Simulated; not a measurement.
# Ta: a trial structure relaxed, part 2 of 2

Where does Ta go from the start given, simple hexagonal type (P6/mmm, No. 191)?

DFT PBE, scalar-relativistic, plane waves, PAW.

### 4 Relaxing cell and atoms

input.yaml

```yaml
crystal:
  lattice:
    - [2.9015945649, 0.0, 0.0]
    - [-1.4507972824, 2.5128546047, 0.0]
    - [0.0, 0.0, 2.7234497306]
  atoms:
    - { symbol: Ta, position: [0.0, 0.0, 0.0] }
basis:
  ecutwfc: 420
kpoints:
  mp_grid: { grid: [21, 21, 20] }
hamiltonian:
  xc: pbe
scf:
  occupations: { method: gaussian, width: 0.1 }
output:
  forces: true
  stress: true
  eigenvalues: true
relax:
  adjacent_minimum: "off"
  f_tol: 0.01
  max_steps: 80
  cell: { stress_tol: 0.05 }
```

Output:

```text
Warning: RAYON_NUM_THREADS=1 ignored (pool sized by the plan → 1); use --threads N
Engine: dft, x86_64-unknown-linux-gnu
Pseudopotentials: kind: paw
Pseudopotential: Ta, paw, valence charge 13, recommended cutoff 420 eV (normal), Ta.paw
Functional definition: PBE
  parameter kappa = 0.804
  parameter beta = 0.06672455060314922
  exchange = pbe_x(kappa = kappa, mu = beta*pi^2/3)
  correlation = pbe_c(beta = beta)
Crystal: 1 atoms, lattice volume = 19.857 Å³
Basis set: ecut = 420 eV, 405 PW (Γ), exchange–correlation on 40×40×40 points (8 copies of the dense FFT grid, shifted against one another)
Bands: 11, of which v1, the nominal top of the filled ones, is band 7 counted from 1 (6 counted from 0)
Symmetry: 24 space group operations
Space group: P6/mmm (ITA 191), of the structure as read, at distance tolerance 2.7e-5 Å
k-points: 528 of 8820
Non-local potential: Ta, projectors of the file, l = 0: 3, l = 1: 2, l = 2: 2, l = 3: 1
PAW form: soft (Blöchl's): semilocal exchange-correlation on the pseudo side does not see the compensation charge
PAW one-centre angular grid: Ta, 590 points (default); XC on 64 Gauss nodes
Initial density: superposition of atomic densities (neutral atoms: chi_scale 0, normalization atom), corrected by the library's trained network
Initial wavefunctions: pseudopotential atomic-orbital guess
Functional: x = pbe(κ = 0.804, μ = 0.2195149727645171), c = pbe(β = 0.06672455060314922)
SCF iter   1: F=—  HF=-9931.560873 eV  |F-HF|=—  |Δ(HF+E_count)|=         —  Δρ=6.93e-3  dr2=5.88e-3  ethr=1.77e-3  ⟨swp⟩=5.1  Hψ=32593  notcnv=0
preconditioner: auto → none  [metal: Δε(μ)=0.007 eV  Ē_g=7.463 eV  σ=0.100 eV  W_gap=0.04  n_scr=8 (ndim 8)  ℏωp=18.6 eV  f_vac=0.000  D(μ)=1.03/eV (n_scr^D=8)  sad-step TF]
SCF iter   2: F=—  HF=-9931.559881 eV  |F-HF|=—  |Δ(HF+E_count)|=   9.92e-4  Δρ=3.94e-3  dr2=1.86e-3  ethr=4.53e-5  ⟨swp⟩=1.1  Hψ=10129  notcnv=0
SCF iter   3: F=—  HF=-9931.559684 eV  |F-HF|=—  |Δ(HF+E_count)|=   1.98e-4  Δρ=2.89e-4  dr2=8.42e-6  ethr=1.43e-5  ⟨swp⟩=1.5  Hψ=6730  notcnv=0
SCF iter   4: F=—  HF=-9931.559684 eV  |F-HF|=—  |Δ(HF+E_count)|=   2.19e-8  Δρ=8.49e-5  dr2=5.08e-7  ethr=6.48e-8  ⟨swp⟩=2.1  Hψ=8269  notcnv=0
iter 5 did not close the SCF: its close was put off for the readings that it lacked (scf_convergence_deferred on its scf_iter line)
SCF iter   5: F=-9931.559684 eV  HF=-9931.559684 eV  |F-HF|=3.51e-8  |Δ(HF+E_count)|=   1.21e-7  Δρ=1.56e-5  dr2=4.53e-8  ethr=3.90e-9  ⟨swp⟩=2.0  Hψ=8809  notcnv=0
SCF iter   6: F=-9931.559684 eV  HF=-9931.559684 eV  |F-HF|=2.18e-11  |Δ(HF+E_count)|=   1.83e-8  Δρ=2.52e-6  dr2=4.14e-10  ethr=3.48e-10  ⟨swp⟩=3.0  Hψ=21775  notcnv=0
SCF 1 converged in 6 iterations: F = -9931.559684 eV  dr2 = 4.14e-10
relax step   1: F+E_penalty+E_count = -9931.55968368 eV  Δ(F+E_penalty+E_count) = +0.000e0 eV  max|allowed force component| = 0.000e0 eV/Å  Δτ_max = 0.0000 Å  P = -0.827 GPa  Ω = 19.857 Å³  (6 SCF iters, dr2 threshold 1.00e-7 eV, accepted)
Crystal: 1 atoms, lattice volume = 19.423 Å³
Initial density: handed on by an earlier stage of this run
Initial wavefunctions: those handed on with the density
iter 1 solved again at ethr=5.15e-5 eV; its pass at ethr=3.10e-3 eV (dr2=6.70e-3 eV) is discarded
SCF iter   1: F=—  HF=-9931.556642 eV  |F-HF|=—  |Δ(HF+E_count)|=         —  Δρ=5.08e-3  dr2=6.69e-3  ethr=5.15e-5  ⟨swp⟩=1.0  Hψ=41886  notcnv=0
preconditioner: auto → none  [metal: Δε(μ)=0.011 eV  Ē_g=7.631 eV  σ=0.100 eV  W_gap=0.06  n_scr=8 (ndim 8)  ℏωp=18.8 eV  f_vac=0.000  D(μ)=1.20/eV (n_scr^D=8)]
SCF iter   2: F=—  HF=-9931.554454 eV  |F-HF|=—  |Δ(HF+E_count)|=   2.19e-3  Δρ=8.89e-4  dr2=5.02e-5  ethr=5.15e-5  ⟨swp⟩=2.2  Hψ=8067  notcnv=0
SCF iter   3: F=—  HF=-9931.554468 eV  |F-HF|=—  |Δ(HF+E_count)|=   1.41e-5  Δρ=4.19e-4  dr2=1.03e-5  ethr=3.86e-7  ⟨swp⟩=1.7  Hψ=7436  notcnv=0
SCF iter   4: F=—  HF=-9931.554475 eV  |F-HF|=—  |Δ(HF+E_count)|=   7.66e-6  Δρ=3.42e-5  dr2=1.05e-7  ethr=7.90e-8  ⟨swp⟩=2.3  Hψ=6928  notcnv=0
SCF iter   5: F=-9931.554475 eV  HF=-9931.554475 eV  |F-HF|=1.56e-10  |Δ(HF+E_count)|=   5.17e-8  Δρ=6.53e-6  dr2=4.70e-9  ethr=7.69e-10  ⟨swp⟩=5.1  Hψ=25653  notcnv=0
SCF 2 converged in 5 iterations: F = -9931.554475 eV  dr2 = 4.70e-9
relax step   2: F+E_penalty+E_count = -9931.55447536 eV  Δ(F+E_penalty+E_count) = +5.208e-3 eV  max|allowed force component| = 0.000e0 eV/Å  Δτ_max = 0.0000 Å  P = +2.901 GPa  Ω = 19.423 Å³  energy of the carried Pulay correction = +1.426e-4 eV  (5 SCF iters, dr2 threshold 1.00e-7 eV, rejected (line search))
Crystal: 1 atoms, lattice volume = 19.752 Å³
iter 1 solved again at ethr=2.24e-5 eV; its pass at ethr=3.10e-3 eV (dr2=2.91e-3 eV) is discarded
SCF iter   1: F=—  HF=-9931.562187 eV  |F-HF|=—  |Δ(HF+E_count)|=         —  Δρ=3.30e-3  dr2=2.86e-3  ethr=2.24e-5  ⟨swp⟩=1.2  Hψ=40204  notcnv=0
preconditioner: auto → none  [metal: Δε(μ)=0.000 eV  Ē_g=7.506 eV  σ=0.100 eV  W_gap=0.00  n_scr=8 (ndim 8)  ℏωp=18.7 eV  f_vac=0.000  D(μ)=1.07/eV (n_scr^D=8)]
SCF iter   2: F=—  HF=-9931.561227 eV  |F-HF|=—  |Δ(HF+E_count)|=   9.60e-4  Δρ=6.03e-4  dr2=2.91e-5  ethr=2.20e-5  ⟨swp⟩=2.2  Hψ=7959  notcnv=0
SCF iter   3: F=—  HF=-9931.561234 eV  |F-HF|=—  |Δ(HF+E_count)|=   6.68e-6  Δρ=2.66e-4  dr2=4.48e-6  ethr=2.24e-7  ⟨swp⟩=1.9  Hψ=7623  notcnv=0
SCF iter   4: F=—  HF=-9931.561236 eV  |F-HF|=—  |Δ(HF+E_count)|=   1.90e-6  Δρ=2.28e-5  dr2=4.52e-8  ethr=3.44e-8  ⟨swp⟩=2.4  Hψ=7498  notcnv=0
SCF iter   5: F=—  HF=-9931.561235 eV  |F-HF|=—  |Δ(HF+E_count)|=   5.09e-7  Δρ=4.26e-6  dr2=2.13e-9  ethr=3.47e-10  ⟨swp⟩=2.7  Hψ=9155  notcnv=0
SCF iter   6: F=-9931.561235 eV  HF=-9931.561235 eV  |F-HF|=5.46e-12  |Δ(HF+E_count)|=  3.18e-10  Δρ=2.46e-7  dr2=4.40e-12  ethr=1.00e-12  ⟨swp⟩=4.5  Hψ=26309  notcnv=0
the search or the solves at the SCF's close seem to have found levels that the self-consistency loop had missed (the run counts 1). By its estimate they hold under 1e-12 electrons; where the run keeps them, the occupations were computed again with them
SCF 3 converged in 6 iterations: F = -9931.561235 eV  dr2 = 4.40e-12
relax step   3: F+E_penalty+E_count = -9931.56123507 eV  Δ(F+E_penalty+E_count) = -1.551e-3 eV  max|allowed force component| = 0.000e0 eV/Å  Δτ_max = 0.0000 Å  P = +0.014 GPa  Ω = 19.752 Å³  energy of the carried Pulay correction = +3.503e-5 eV  (6 SCF iters, accepted)
Crystal: 1 atoms, lattice volume = 19.753 Å³
iter 1 solved again at ethr=2.01e-9 eV; its pass at ethr=3.10e-3 eV (dr2=2.62e-7 eV) is discarded
SCF iter   1: F=—  HF=-9931.561237 eV  |F-HF|=—  |Δ(HF+E_count)|=         —  Δρ=4.21e-5  dr2=4.43e-7  ethr=2.01e-9  ⟨swp⟩=2.0  Hψ=38747  notcnv=0
preconditioner: auto → none  [metal: Δε(μ)=0.004 eV  Ē_g=7.502 eV  σ=0.100 eV  W_gap=0.03  n_scr=8 (ndim 8)  ℏωp=18.7 eV  f_vac=0.000  D(μ)=1.11/eV (n_scr^D=8)]
SCF iter   2: F=-9931.561236 eV  HF=-9931.561236 eV  |F-HF|=1.64e-9  |Δ(HF+E_count)|=   9.08e-7  Δρ=8.11e-6  dr2=3.97e-9  ethr=1.24e-10  ⟨swp⟩=3.0  Hψ=22871  notcnv=0
SCF 4 converged in 2 iterations: F = -9931.561236 eV  dr2 = 3.97e-9
relax step   4: F+E_penalty+E_count = -9931.56123587 eV  Δ(F+E_penalty+E_count) = -7.982e-7 eV  max|allowed force component| = 0.000e0 eV/Å  Δτ_max = 0.0000 Å  P = +0.005 GPa  Ω = 19.753 Å³  energy of the carried Pulay correction = +3.475e-5 eV  (2 SCF iters, dr2 threshold 1.62e-8 eV, accepted)
Initial wavefunctions: pseudopotential atomic-orbital guess (no wavefunctions were taken with the density)
iter 1 solved again at ethr=5.27e-8 eV; its pass at ethr=3.10e-3 eV (dr2=6.85e-6 eV) is discarded
SCF iter   1: F=—  HF=-9931.561205 eV  |F-HF|=—  |Δ(HF+E_count)|=         —  Δρ=1.73e-5  dr2=9.38e-9  ethr=5.27e-8  ⟨swp⟩=3.2  Hψ=49100  notcnv=0
preconditioner: auto → none  [metal: Δε(μ)=0.005 eV  Ē_g=7.502 eV  σ=0.100 eV  W_gap=0.03  n_scr=8 (ndim 8)  ℏωp=18.7 eV  f_vac=0.000  D(μ)=1.11/eV (n_scr^D=8)]
SCF iter   2: F=—  HF=-9931.561204 eV  |F-HF|=—  |Δ(HF+E_count)|=   6.85e-7  Δρ=8.44e-6  dr2=2.11e-9  ethr=7.22e-11  ⟨swp⟩=2.0  Hψ=7670  notcnv=0
SCF iter   3: F=—  HF=-9931.561204 eV  |F-HF|=—  |Δ(HF+E_count)|=   2.55e-9  Δρ=5.32e-7  dr2=2.95e-11  ethr=1.63e-11  ⟨swp⟩=2.4  Hψ=7953  notcnv=0
SCF iter   4: F=-9931.561204 eV  HF=-9931.561204 eV  |F-HF|=3.64e-12  |Δ(HF+E_count)|=    0.00e0  Δρ=1.55e-7  dr2=1.70e-12  ethr=1.00e-12  ⟨swp⟩=5.8  Hψ=24136  notcnv=0
SCF 5 converged in 4 iterations: F = -9931.561204 eV  dr2 = 1.70e-12
relax step   5: F+E_penalty+E_count = -9931.56120412 eV  Δ(F+E_penalty+E_count) = +3.175e-5 eV  max|allowed force component| = 0.000e0 eV/Å  Δτ_max = 0.0000 Å  P = +0.003 GPa  Ω = 19.753 Å³  stress off target by 1.10e-2 GPa  SCF on the basis re-selected at this cell (its energy is not comparable with the rows above)  (4 SCF iters)
basis re-selected at this cell: Δ(F+E_penalty+E_count) = +3.175e-5 eV, ΔP = -0.002 GPa vs the last step (what re-selecting the basis moved, of the pressure what is left beyond the Pulay correction that the steps carried, after the strain that the cell walked since its last selection, with what the two solves' SCF thresholds leave and, on support functions, any second-order correction that the steps lacked; it is no measure of the basis error at this ecutwfc). This SCF's stress stands 1.10e-2 GPa from its target on what of the cell is left free (relax.cell.stress_tol is 5.00e-2 GPa) and its largest allowed force component is 0.00e0 eV/Å (relax.f_tol is 1.00e-2 eV/Å): within both
SCF converged after 4 iterations
Free energy (F): -9931.561204 eV
Harris-Foulkes:  -9931.561204 eV  (|F-HF|=3.64e-12)
Internal energy: -9931.555669 eV  (E = F + TS)
E sigma→0 (E₀):  -9931.558436 eV
Entropy (-TS):   -0.005536 eV (-5.536 meV/atom)
Fermi energy:    17.186486 eV
--- Per-component energies (eV) ---
  E_band       = -128.929001
  E_kinetic    = 364.795292
  E_local      = -626.376088  (includes V_loc(G=0)·N_el)
  E_nonlocal   = 15.123200
  E_hartree    = 216.689366
  E_xc         = -217.738717
  E_vxc        = -203.094156  (∫ρ·V_xc dr)
  E_paw        = -8396.542969  (= ΣΔE_a)
  E_vpaw       = -112.756139  (= ΣTr[D̂ρ^β])
  E_aug_tail   = 0.000153  (compensation charges beyond the density's cutoff)
  E_ewald      = -1287.505907
  E_smearing   = -0.005536  (= −TS)
  E_closure    = 0.000000  (closes the sum)
  Σ components = -9931.561204   (vs F -9931.561204, Δ=0.00e0)
--- Forces (eV/Å), atoms counted from 1 ---
  atom   1  Ta    -0.00000000     0.00000000     0.00000000
  max |Σ_I F_I| component: 2.57e-34 eV/Å
--- Stress (GPa, compression-positive) ---
       -0.001210      -0.000000       0.000000
       -0.000000      -0.001210       0.000000
        0.000000       0.000000       0.011048
  P = ⅓ Tr σ = 0.0029 GPa (0.029 kbar)
--- Band table (eV; the first three rows and the last of 528) ---
  k-point 0: bands = ["-50.5341", "-16.5286", "-16.5286", "-16.5011", "9.3103", "14.2122", "17.6248", "17.6248", "23.1605", "23.1605", "29.4192"]
  k-point 1: bands = ["-50.5320", "-16.5332", "-16.5260", "-16.5260", "9.3848", "14.2892", "17.6434", "17.6434", "23.0371", "23.0371", "29.4623"]
  k-point 2: bands = ["-50.5257", "-16.6254", "-16.5185", "-16.5185", "9.6007", "14.5159", "17.6977", "17.6977", "22.6977", "22.6977", "29.5908"]
  k-point 527: bands = ["-50.3469", "-17.4935", "-17.1333", "-17.1333", "14.5850", "14.5850", "17.9038", "17.9038", "23.8902", "26.0410", "30.7407"]
--- Relaxed structure (4 steps of the walk, 3 accepted, 1 SCFs on fresh bases) ---
  F+E_penalty+E_count = -9931.56120412 eV   max|allowed force component| = 0.000e0 eV/Å   (the final SCF, on the basis selected at the relaxed cell)
  cell:  # Å, volume = 19.7531 Å³
    - [2.888211792329951, -2.8734325914067948e-11, 0.0]
    - [-1.4441058961400908, 2.50126478368189, 0.0]
    - [0.0, 0.0, 2.7342975840277135]
  atoms:
    - { symbol: Ta, position: [0.0, 0.0, 0.0] }
```

Wall time 43 s (1 thread of an x86-64 CPU, shared host); peak memory 0.47 GiB.

Step by step:

```csv
step,E - E(step 1) (eV/cell),largest force component (eV/Å),pressure (GPa),volume (Å³)
1,0.0000,0.0000,-0.83,19.86
2,0.0052,0.0000,2.90,19.42
3,-0.0016,0.0000,0.01,19.75
4,-0.0016,0.0000,0.01,19.75
5,-0.0015,0.0000,0.00,19.75
```

Step 1 is the start. Step 5 repeats the geometry before it on a plane-wave basis chosen anew for that cell, so its energy need not be comparable with the rows above. The walk judges its steps with a correction for the finite basis (Pulay term) that this column leaves out, so accepted steps can climb here and lower ones be refused.

|  | before | after | change |
| --- | --- | --- | --- |
| a (Å) | 2.902 | 2.888 | -0.5 % |
| b (Å) | 2.902 | 2.888 | -0.5 % |
| c (Å) | 2.723 | 2.734 | +0.4 % |
| volume (Å³/atom) | 19.86 | 19.75 | -0.5 % |
| shortest distance (Å) | 2.723 | 2.734 | +0.4 % |
| space group (0.01 Å) | P6/mmm | P6/mmm | same |

The run keeps the 24 symmetry operations of the start, so it could not have lowered the symmetry.

### 5 Results

This closing draws on all 2 parts. Changes of volume or cell count from the first structure of part 1.

```
       quantity                                                                       value
           cell  a = 2.888 Å, b = 2.888 Å, c = 2.734 Å, α = 90.00°, β = 90.00°, γ = 120.00°
    space group                                                            P6/mmm (No. 191)
         volume                                                               19.75 Å³/atom
gap on the mesh                                                                none (metal)
```

In words: The space group stayed P6/mmm, and from the first guess the volume went from 18.79 to 19.75 Å³/atom. The runs treat Ta without spin-orbit coupling.
